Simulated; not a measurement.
# An Al vacancy in beta-gallia Al2O3, 119 atoms, charge −3, part 2 of 3

unnamed code, PAW. Earlier steps stand in the parts before.

## (3) HSE06 single point

in.yaml

```yaml
crystal:
  lattice:
    - [11.812517, 0.000000, -0.029897]
    - [0.000000, 8.757462, 0.000000]
    - [-2.711616, 0.000000, 10.939057]
  atoms:
    - { symbol: Al, position: [0.408003, 0.166803, 0.101264] }
    - { symbol: Al, position: [0.411378, 0.176563, 0.603072] }
    - { symbol: Al, position: [0.410585, 0.499900, 0.103467] }
    - { symbol: Al, position: [0.407999, 0.832995, 0.101250] }
    - { symbol: Al, position: [0.411340, 0.823003, 0.603036] }
    - { symbol: Al, position: [0.158944, 0.166808, 0.159697] }
    - { symbol: Al, position: [0.156550, 0.166510, 0.660068] }
    - { symbol: Al, position: [0.160264, 0.499840, 0.158519] }
    - { symbol: Al, position: [0.165425, 0.499836, 0.657233] }
    - { symbol: Al, position: [0.158915, 0.832890, 0.159675] }
    - { symbol: Al, position: [0.156561, 0.833181, 0.660082] }
    - { symbol: Al, position: [0.090541, 0.999859, 0.398688] }
    - { symbol: Al, position: [0.089943, 0.999866, 0.898462] }
    - { symbol: Al, position: [0.094724, 0.334517, 0.398373] }
    - { symbol: Al, position: [0.089044, 0.332542, 0.897803] }
    - { symbol: Al, position: [0.094764, 0.665190, 0.398386] }
    - { symbol: Al, position: [0.089010, 0.667185, 0.897804] }
    - { symbol: Al, position: [0.909573, 0.999829, 0.102361] }
    - { symbol: Al, position: [0.905100, 0.999802, 0.601670] }
    - { symbol: Al, position: [0.910547, 0.333103, 0.102334] }
    - { symbol: Al, position: [0.909309, 0.333970, 0.602705] }
    - { symbol: Al, position: [0.910535, 0.666537, 0.102333] }
    - { symbol: Al, position: [0.909297, 0.665681, 0.602707] }
    - { symbol: Al, position: [0.657318, 0.999887, 0.158627] }
    - { symbol: Al, position: [0.655096, 0.999836, 0.658817] }
    - { symbol: Al, position: [0.657229, 0.333921, 0.157503] }
    - { symbol: Al, position: [0.655931, 0.334076, 0.656815] }
    - { symbol: Al, position: [0.657228, 0.665858, 0.157501] }
    - { symbol: Al, position: [0.655877, 0.665537, 0.656747] }
    - { symbol: Al, position: [0.341887, 0.999829, 0.343083] }
    - { symbol: Al, position: [0.341199, 0.999879, 0.838867] }
    - { symbol: Al, position: [0.340603, 0.338741, 0.350061] }
    - { symbol: Al, position: [0.339694, 0.338704, 0.837300] }
    - { symbol: Al, position: [0.340583, 0.660918, 0.349991] }
    - { symbol: Al, position: [0.339700, 0.661052, 0.837303] }
    - { symbol: Al, position: [0.591529, 0.166868, 0.400865] }
    - { symbol: Al, position: [0.589650, 0.167057, 0.896245] }
    - { symbol: Al, position: [0.588690, 0.499826, 0.402427] }
    - { symbol: Al, position: [0.586029, 0.499906, 0.891395] }
    - { symbol: Al, position: [0.591520, 0.832778, 0.400844] }
    - { symbol: Al, position: [0.589676, 0.832772, 0.896269] }
    - { symbol: Al, position: [0.843045, 0.167016, 0.341367] }
    - { symbol: Al, position: [0.841207, 0.165621, 0.841610] }
    - { symbol: Al, position: [0.842611, 0.499835, 0.341818] }
    - { symbol: Al, position: [0.840894, 0.499852, 0.841446] }
    - { symbol: Al, position: [0.843050, 0.832631, 0.341366] }
    - { symbol: Al, position: [0.841159, 0.834049, 0.841579] }
    - { symbol: O, position: [0.335338, 0.165342, 0.445151] }
    - { symbol: O, position: [0.337997, 0.166458, 0.944718] }
    - { symbol: O, position: [0.319125, 0.499851, 0.434701] }
    - { symbol: O, position: [0.335392, 0.499903, 0.950817] }
    - { symbol: O, position: [0.335304, 0.834302, 0.445106] }
    - { symbol: O, position: [0.337967, 0.833370, 0.944722] }
    - { symbol: O, position: [0.326399, 0.164608, 0.216505] }
    - { symbol: O, position: [0.324579, 0.165151, 0.716689] }
    - { symbol: O, position: [0.325186, 0.499821, 0.212544] }
    - { symbol: O, position: [0.319663, 0.499866, 0.729739] }
    - { symbol: O, position: [0.326377, 0.835045, 0.216484] }
    - { symbol: O, position: [0.324579, 0.834588, 0.716701] }
    - { symbol: O, position: [0.005709, 0.167896, 0.370227] }
    - { symbol: O, position: [0.003529, 0.165588, 0.873327] }
    - { symbol: O, position: [0.006165, 0.499865, 0.370187] }
    - { symbol: O, position: [0.003863, 0.499847, 0.872749] }
    - { symbol: O, position: [0.005726, 0.831801, 0.370243] }
    - { symbol: O, position: [0.003513, 0.834142, 0.873338] }
    - { symbol: O, position: [0.160073, 0.999838, 0.054986] }
    - { symbol: O, position: [0.156982, 0.999856, 0.555499] }
    - { symbol: O, position: [0.159239, 0.332116, 0.053759] }
    - { symbol: O, position: [0.156733, 0.330055, 0.555540] }
    - { symbol: O, position: [0.159210, 0.667564, 0.053755] }
    - { symbol: O, position: [0.156781, 0.669628, 0.555562] }
    - { symbol: O, position: [0.841073, 0.999823, 0.443273] }
    - { symbol: O, position: [0.839569, 0.999833, 0.947271] }
    - { symbol: O, position: [0.840961, 0.333300, 0.444642] }
    - { symbol: O, position: [0.839582, 0.332833, 0.946640] }
    - { symbol: O, position: [0.840967, 0.666375, 0.444652] }
    - { symbol: O, position: [0.839567, 0.666849, 0.946634] }
    - { symbol: O, position: [0.171890, 0.999834, 0.282629] }
    - { symbol: O, position: [0.171052, 0.999865, 0.783430] }
    - { symbol: O, position: [0.169516, 0.328650, 0.277727] }
    - { symbol: O, position: [0.168447, 0.325995, 0.783576] }
    - { symbol: O, position: [0.169514, 0.671006, 0.277710] }
    - { symbol: O, position: [0.168468, 0.673792, 0.783630] }
    - { symbol: O, position: [0.826653, 0.999883, 0.216623] }
    - { symbol: O, position: [0.827971, 0.999814, 0.720030] }
    - { symbol: O, position: [0.826422, 0.333820, 0.216165] }
    - { symbol: O, position: [0.827888, 0.332791, 0.718879] }
    - { symbol: O, position: [0.826425, 0.665899, 0.216178] }
    - { symbol: O, position: [0.827878, 0.666871, 0.718871] }
    - { symbol: O, position: [0.494935, 0.999901, 0.128471] }
    - { symbol: O, position: [0.492882, 0.999780, 0.625569] }
    - { symbol: O, position: [0.495878, 0.332127, 0.129954] }
    - { symbol: O, position: [0.506774, 0.321913, 0.631693] }
    - { symbol: O, position: [0.495888, 0.667687, 0.129956] }
    - { symbol: O, position: [0.506725, 0.677640, 0.631582] }
    - { symbol: O, position: [0.505820, 0.999819, 0.372376] }
    - { symbol: O, position: [0.504629, 0.999895, 0.871764] }
    - { symbol: O, position: [0.504758, 0.332453, 0.371979] }
    - { symbol: O, position: [0.503761, 0.331941, 0.875676] }
    - { symbol: O, position: [0.504750, 0.667181, 0.371950] }
    - { symbol: O, position: [0.503790, 0.667901, 0.875766] }
    - { symbol: O, position: [0.661205, 0.166034, 0.054486] }
    - { symbol: O, position: [0.672031, 0.162644, 0.554237] }
    - { symbol: O, position: [0.659120, 0.499897, 0.052118] }
    - { symbol: O, position: [0.672251, 0.499798, 0.554029] }
    - { symbol: O, position: [0.661255, 0.833781, 0.054503] }
    - { symbol: O, position: [0.672044, 0.836955, 0.554219] }
    - { symbol: O, position: [0.673864, 0.166514, 0.283655] }
    - { symbol: O, position: [0.676981, 0.162434, 0.786770] }
    - { symbol: O, position: [0.672815, 0.499870, 0.284056] }
    - { symbol: O, position: [0.676949, 0.499842, 0.785623] }
    - { symbol: O, position: [0.673888, 0.833219, 0.283670] }
    - { symbol: O, position: [0.676934, 0.837188, 0.786736] }
    - { symbol: O, position: [0.994674, 0.165843, 0.128702] }
    - { symbol: O, position: [0.991968, 0.165068, 0.628681] }
    - { symbol: O, position: [0.995495, 0.499827, 0.128478] }
    - { symbol: O, position: [0.995760, 0.499836, 0.629161] }
    - { symbol: O, position: [0.994662, 0.833810, 0.128709] }
    - { symbol: O, position: [0.991987, 0.834570, 0.628694] }
  symmetry: { detect: false }
kpoints:
  mp_grid: { grid: [1, 1, 1], shift: [0.25, 0.25, 0.25] }
hamiltonian:
  xc: hse06
total_charge: -3
scf:
  occupations: { method: fermi_dirac, width: 0.01 }
output:
  forces: true
  eigenvalues: true
  populations: true
  charged_corrections: { epsilon: 10.2 }
  eigenstates: { kpoints: [[0.25, 0.25, 0.25]], e_range: [-6.0, 6.0], localisation: true }
```

Command:

```bash
$ dft run in.yaml --threads 8 --pin off --max-ram 118750MiB --runs-dir r --events-out ev --progress --plain --backend cuda --devices 0, --max-vram 170GiB
```

Output:

```text
Pseudopotentials: kind: paw
Functional definition: HSE06
  parameter a = 0.25
  parameter omega = 0.11/bohr
  exchange = pbe_x - a*pbe_x_sr(omega) + a*exact_x_sr(omega)
  correlation = pbe_c
Crystal: 119 atoms, lattice volume = 1130.910 Å³
Basis set: ecut = 420 eV, 22079 PW (Γ), exchange–correlation on 160×120×160 points (8 copies of the dense FFT grid, shifted against one another)
Bands: 407, of which v1, the nominal top of the filled ones, is band 288 counted from 1 (287 counted from 0)
Symmetry: 1 space group operations
k-points: 1
Non-local potential: Al, projectors of the file, l = 0: 2, l = 1: 2, l = 2: 1
Non-local potential: O, projectors of the file, l = 0: 2, l = 1: 2, l = 2: 1
PAW form: soft (Blöchl's): semilocal exchange-correlation on the pseudo side does not see the compensation charge
PAW frozen core: Al, regenerated for the run's functional, and the local potential with it (the file was generated under x = pbe(κ = 0.804, μ = 0.2195149727645171), c = pbe(β = 0.06672455060314922))
PAW frozen core: O, regenerated for the run's functional, and the local potential with it (the file was generated under x = pbe(κ = 0.804, μ = 0.2195149727645171), c = pbe(β = 0.06672455060314922))
PAW one-centre angular grid: Al, 110 points (default); XC on 64 Gauss nodes
PAW one-centre angular grid: O, 110 points (default); XC on 96 Gauss nodes
Initial density: superposition of atomic densities (neutral atoms scaled as one to the charged cell's electrons: chi_scale 0, normalization atom), corrected by the library's trained network
Initial wavefunctions: pseudopotential atomic-orbital guess
Functional: x = pbe(κ = 0.804, μ = 0.2195149727645171), c = pbe(β = 0.06672455060314922), warm-up for x = pbe(κ = 0.804, μ = 0.2195149727645171) + 0.25 (exact − pbe) at short range (hse, ω = 0.20786987370883472 Å⁻¹), c = pbe(β = 0.06672455060314922); HSE06 as pw.x's `hse` composes it (authors' and Libxc's form: `xc: wpbeh`)
SCF iter   1: F=—  HF=-66262.836516 eV  |F-HF|=—  |Δ(HF+E_count)|=         —  Δρ=1.09e-2  dr2=1.37e0  ethr=1.77e-3  ⟨swp⟩=13.0  Hψ=2400  notcnv=0
preconditioner: auto → none  [insulator: Δε(μ)=4.683 eV  Ē_g=16.498 eV  σ=0.010 eV  W_gap=1.00  n_scr=286 (ndim 8)  ℏωp=26.5 eV  f_vac=0.002  D(μ)=0.00/eV (n_scr^D=0)]
iter 2 solved again at ethr=1.63e-5 eV; its pass at ethr=2.38e-4 eV (dr2=9.41e-2 eV) is discarded
SCF iter   2: F=—  HF=-66262.467123 eV  |F-HF|=—  |Δ(HF+E_count)|=   3.69e-1  Δρ=1.87e-3  dr2=8.77e-2  ethr=1.63e-5  ⟨swp⟩=11.0  Hψ=2189  notcnv=0  defer=15
SCF iter   3: F=—  HF=-66262.448634 eV  |F-HF|=—  |Δ(HF+E_count)|=   1.85e-2  Δρ=7.61e-4  dr2=1.07e-2  ethr=1.52e-5  ⟨swp⟩=9.0  Hψ=1186  notcnv=0  defer=23
SCF iter   4: F=-66262.447079 eV  HF=-66262.447225 eV  |F-HF|=1.46e-4  |Δ(HF+E_count)|=   1.41e-3  Δρ=1.73e-4  dr2=2.62e-4  ethr=1.86e-6  ⟨swp⟩=10.0  Hψ=1362  notcnv=0  defer=30
SCF 1 stopped early in 4 iterations: F = -66262.447079 eV  dr2 = 2.62e-4
Initial density: handed on by an earlier stage of this run
Initial wavefunctions: those handed on with the density
Functional: x = pbe(κ = 0.804, μ = 0.2195149727645171) + 0.25 (exact − pbe) at short range (hse, ω = 0.20786987370883472 Å⁻¹), c = pbe(β = 0.06672455060314922); HSE06 as pw.x's `hse` composes it (authors' and Libxc's form: `xc: wpbeh`)
Exchange kernel: α = 0.2500, screened, ω = 0.2079 Å⁻¹, Wigner–Seitz truncation, v(0) = 916.7373 eV·Å³, q-mesh 1×1×1, nearest image of the exchange supercell L = 8.76 Å, pair-density grid 60×45×60, without the augmentation charges, whose exchange is taken in its separable form (sized by the pseudopotential files, 80×60×75 at the most), smooth part of the exchange summed in real space on grids 64×48 [...]
Frozen-core exchange: fock
SCF iter   1: F=—  HF=-66277.489870 eV  |F-HF|=—  |Δ(HF+E_count)|=         —  Δρ=7.30e-3  dr2=3.75e-1  ethr=4.55e-7  ⟨swp⟩=19.0  Hψ=2461  notcnv=0
preconditioner: auto → none  [insulator: Δε(μ)=6.001 eV  Ē_g=19.060 eV  σ=0.010 eV  W_gap=1.00  n_scr=286 (ndim 8)  ℏωp=26.5 eV  f_vac=0.001  D(μ)=0.00/eV (n_scr^D=0)]
SCF iter   2: F=—  HF=-66277.365284 eV  |F-HF|=—  |Δ(HF+E_count)|=   1.25e-1  Δρ=3.79e-3  dr2=8.47e-2  ethr=4.55e-7  ⟨swp⟩=6.0  Hψ=1734  notcnv=0
SCF iter   3: F=—  HF=-66277.542966 eV  |F-HF|=—  |Δ(HF+E_count)|=   1.78e-1  Δρ=2.01e-3  dr2=4.88e-2  ethr=4.55e-7  ⟨swp⟩=8.0  Hψ=1703  notcnv=0
SCF iter   4: F=—  HF=-66277.530350 eV  |F-HF|=—  |Δ(HF+E_count)|=   1.26e-2  Δρ=7.80e-4  dr2=7.25e-3  ethr=4.55e-7  ⟨swp⟩=6.0  Hψ=1670  notcnv=0
SCF iter   5: F=—  HF=-66277.528419 eV  |F-HF|=—  |Δ(HF+E_count)|=   1.93e-3  Δρ=1.28e-4  dr2=3.76e-4  ethr=4.55e-7  ⟨swp⟩=4.0  Hψ=831  notcnv=0
SCF iter   6: F=—  HF=-66277.530396 eV  |F-HF|=—  |Δ(HF+E_count)|=   1.98e-3  Δρ=1.68e-4  dr2=3.16e-4  ethr=2.80e-8  ⟨swp⟩=8.0  Hψ=1474  notcnv=0
SCF iter   7: F=-66277.530311 eV  HF=-66277.530315 eV  |F-HF|=4.52e-6  |Δ(HF+E_count)|=   8.05e-5  Δρ=2.06e-5  dr2=1.27e-5  ethr=2.80e-8  ⟨swp⟩=4.0  Hψ=785  notcnv=0
SCF 2 stopped early in 7 iterations: F = -66277.530311 eV  dr2 = 1.27e-5
  Residual-converged pass: ⟨swp⟩=4.0  Hψ=1122  notcnv=0  max |occ|·‖R‖ = 3.9e-6 eV (tolerance 6.7e-6 eV)  dr2=1.16e-5  dr2_onsite=2.46e-7  max |Δocc| = 0.0e0
hybrid outer 1: dexx = +2.009e-1 eV, tail = 2.15e-4 eV
SCF iter   1: F=—  HF=-66277.529246 eV  |F-HF|=—  |Δ(HF+E_count)|=         —  Δρ=5.06e-5  dr2=2.15e-5  ethr=1.87e-7  ⟨swp⟩=17.0  Hψ=1321  notcnv=0
preconditioner: auto → none  [insulator: Δε(μ)=5.915 eV  Ē_g=19.047 eV  σ=0.010 eV  W_gap=1.00  n_scr=286 (ndim 8)  ℏωp=26.5 eV  f_vac=0.002  D(μ)=0.00/eV (n_scr^D=0)]
SCF iter   2: F=—  HF=-66277.529242 eV  |F-HF|=—  |Δ(HF+E_count)|=   4.58e-6  Δρ=1.40e-5  dr2=7.57e-7  ethr=3.33e-9  ⟨swp⟩=4.0  Hψ=824  notcnv=0
SCF iter   3: F=—  HF=-66277.529244 eV  |F-HF|=—  |Δ(HF+E_count)|=   1.87e-6  Δρ=5.14e-6  dr2=1.13e-7  ethr=1.00e-10  ⟨swp⟩=10.0  Hψ=1426  notcnv=0  defer=18
SCF iter   4: F=-66277.529244 eV  HF=-66277.529244 eV  |F-HF|=4.66e-10  |Δ(HF+E_count)|=   3.41e-8  Δρ=1.71e-6  dr2=1.32e-8  ethr=1.66e-11  ⟨swp⟩=7.0  Hψ=984  notcnv=0  defer=11
SCF 3 converged in 4 iterations: F = -66277.529244 eV  dr2 = 1.32e-8
  Residual-converged pass: ⟨swp⟩=2.0  Hψ=695  notcnv=0  max |occ|·‖R‖ = 2.6e-6 eV (tolerance 3.4e-6 eV)  dr2=1.35e-8  dr2_onsite=1.04e-9  max |Δocc| = 0.0e0
[... from here the SCF cycle lines were not kept, up to the last twenty ...]
hybrid outer 2: dexx = +1.656e-6 eV, tail = 6.04e-8 eV, Δε = 3.07e-3 eV (about 5.45e-5 eV left of the loop's levels), ΔF = 6.46e-3 eV/Å (tail 4.71e-4)
NSCF: frozen V_eff on 1 k-points
hybrid SCF converged: 2 outer / 11 inner (+4 warm-up), last move |dexx| = 1.66e-6 eV, tail = 6.04e-8 eV
Stability not checked: this state was not tested for a lower state beside it, because the functional holds exact exchange (a hybrid, or Hartree-Fock), whose exchange loop this test does not read (fock_operator; see scf.lower_state_search)
Free energy (F): -66277.529244 eV
Harris-Foulkes:  -66277.529244 eV  (|F-HF|=4.66e-10)
Internal energy: -66277.529244 eV  (E = F + TS)
E sigma→0 (E₀):  -66277.529244 eV
Fermi energy:    9.577662 eV
--- Per-component energies (eV) ---
  E_band       = -992.760444
  E_kinetic    = 14217.838927
  E_local      = -26179.643414  (includes V_loc(G=0)·N_el)
  E_nonlocal   = 3816.782803
  E_hartree    = 9684.903147
  E_xc         = -5898.183212
  E_vxc        = -6655.655555  (∫ρ·V_xc dr)
  E_exx        = -1630.377350  (= α·E_x^exact, valence–valence)
  E_paw        = -33216.602973  (= ΣΔE_a)
  E_vpaw       = -2301.318894  (= ΣTr[D̂ρ^β])
  E_aug_tail   = 0.179894  (compensation charges beyond the density's cutoff)
  E_ewald      = -27068.399675
  E_core_change = -4.027370  (= ΣΔE_core)
  E_smearing   = -0.000000  (= −TS)
  E_closure    = -0.000022  (closes the sum)
  E_deformation_potential = -49.982885  (in the stress; not in F)
  Σ components = -66277.529244   (vs F -66277.529244, Δ=1.46e-11)
--- Forces (eV/Å), atoms counted from 1 ---
  atom   1  Al     0.04081244     0.00698059    -0.00248166
  atom   2  Al     0.08049842     0.07860462     0.00997571
[... 2 atoms left out ...]
  atom   5  Al     0.08070708    -0.07505917     0.01026716
[... 3 atoms left out ...]
  atom   9  Al     0.12366848     0.00073688    -0.01432839
[... 24 atoms left out ...]
  atom  34  Al    -0.04707336    -0.06346204     0.10411165
[... 15 atoms left out ...]
  atom  50  O      0.15677387    -0.00071667    -0.32214086
[... 6 atoms left out ...]
  atom  57  O     -0.24000238     0.00183102     0.16930520
[... 35 atoms left out ...]
  atom  93  O      0.09858823    -0.28645954    -0.02742336
[... 1 atom left out ...]
  atom  95  O      0.09566617     0.28748090    -0.02324195
[... 7 atoms left out ...]
  atom 103  O     -0.19636737    -0.00188724    -0.10946814
[... 1 atom left out ...]
  atom 105  O     -0.17983432     0.00013236    -0.10461406
[... 1 atom left out ...]
  atom 107  O     -0.19943261     0.00496543    -0.10897449
[... 9 atoms left out ...]
  atom 117  O     -0.17975981     0.00034171    -0.07847058
[... 2 atoms left out ...]
  max |Σ_I F_I| component: 4.63e-4 eV/Å
--- Charged-cell corrections in eV (Makov–Payne, q = -3.000 e, ε = 10.200) ---
  F (periodic)     = -66277.529244  (uncorrected; the corrections below are reported, never added to it)
  E_corr1          = +1.695112  (monopole, q²α_M/2εL)
  F Makov-Payne    = -66275.834132  (F + E_corr1; no measured alignment; for a localised charge, not one spread in a band: unchecked)
--- Band table (eV) ---
  k-point 0: bands = [... 276 lower levels ..., "4.8969", "4.9699", "5.0045", "5.0561", "5.1671", "5.4208", "5.8840", "5.9632", "6.2842", "6.3455", "6.3835", "6.6214", "12.5339", "13.2589", "13.4286", "13.9328", "14.1439", "14.2012", "14.2297", "14.3471", "14.3645", "14.4078", "14.4754", "14.5865", ... 107 higher levels ...]
--- Löwdin populations: 119 sites ---
  site symbol       q [e]
     0     Al      1.6052
     1     Al      1.6143
[... 2 atoms left out ...]
     4     Al      1.6143
[... 3 atoms left out ...]
     8     Al      1.6545
[... 24 atoms left out ...]
    33     Al      1.6819
[... 15 atoms left out ...]
    49      O      6.9099
[... 6 atoms left out ...]
    56      O      6.8722
[... 35 atoms left out ...]
    92      O      6.9147
[... 1 atom left out ...]
    94      O      6.9147
[... 9 atoms left out ...]
   104      O      6.8675
[... 14 atoms left out ...]
  spilling = 0.008471 (of n_electrons = 576.000000)
```

It took 24 s on 1 × NVIDIA GB200 with 8 threads of Arm Neoverse-V2, shared host; peak host memory 4 GiB.

Spacing of the frontier levels at the single k point (¼, ¼, ¼): 5.91 eV (6.621 to 12.534 eV).

Frontier states and how far they spread:

```tsv
level (eV)	spin	filling	atoms sharing it	main element	its share	largest atom
-0.34	both	2.00	4.9	O	0.94	O93 (0.31)
-0.28	both	2.00	3.6	O	0.94	O95 (0.39)
-0.24	both	2.00	3.7	O	0.94	O93 (0.39)
0.00	both	2.00	3.2	O	0.95	O50 (0.52)
5.91	both	0.00	106.9	O	0.62	–
```

On these atoms HSE06 leaves forces up to 0.36 eV/Å (on O50), as they were relaxed at another level of theory (and may have been on other k points).

(Part 2 of 3 ends here.)
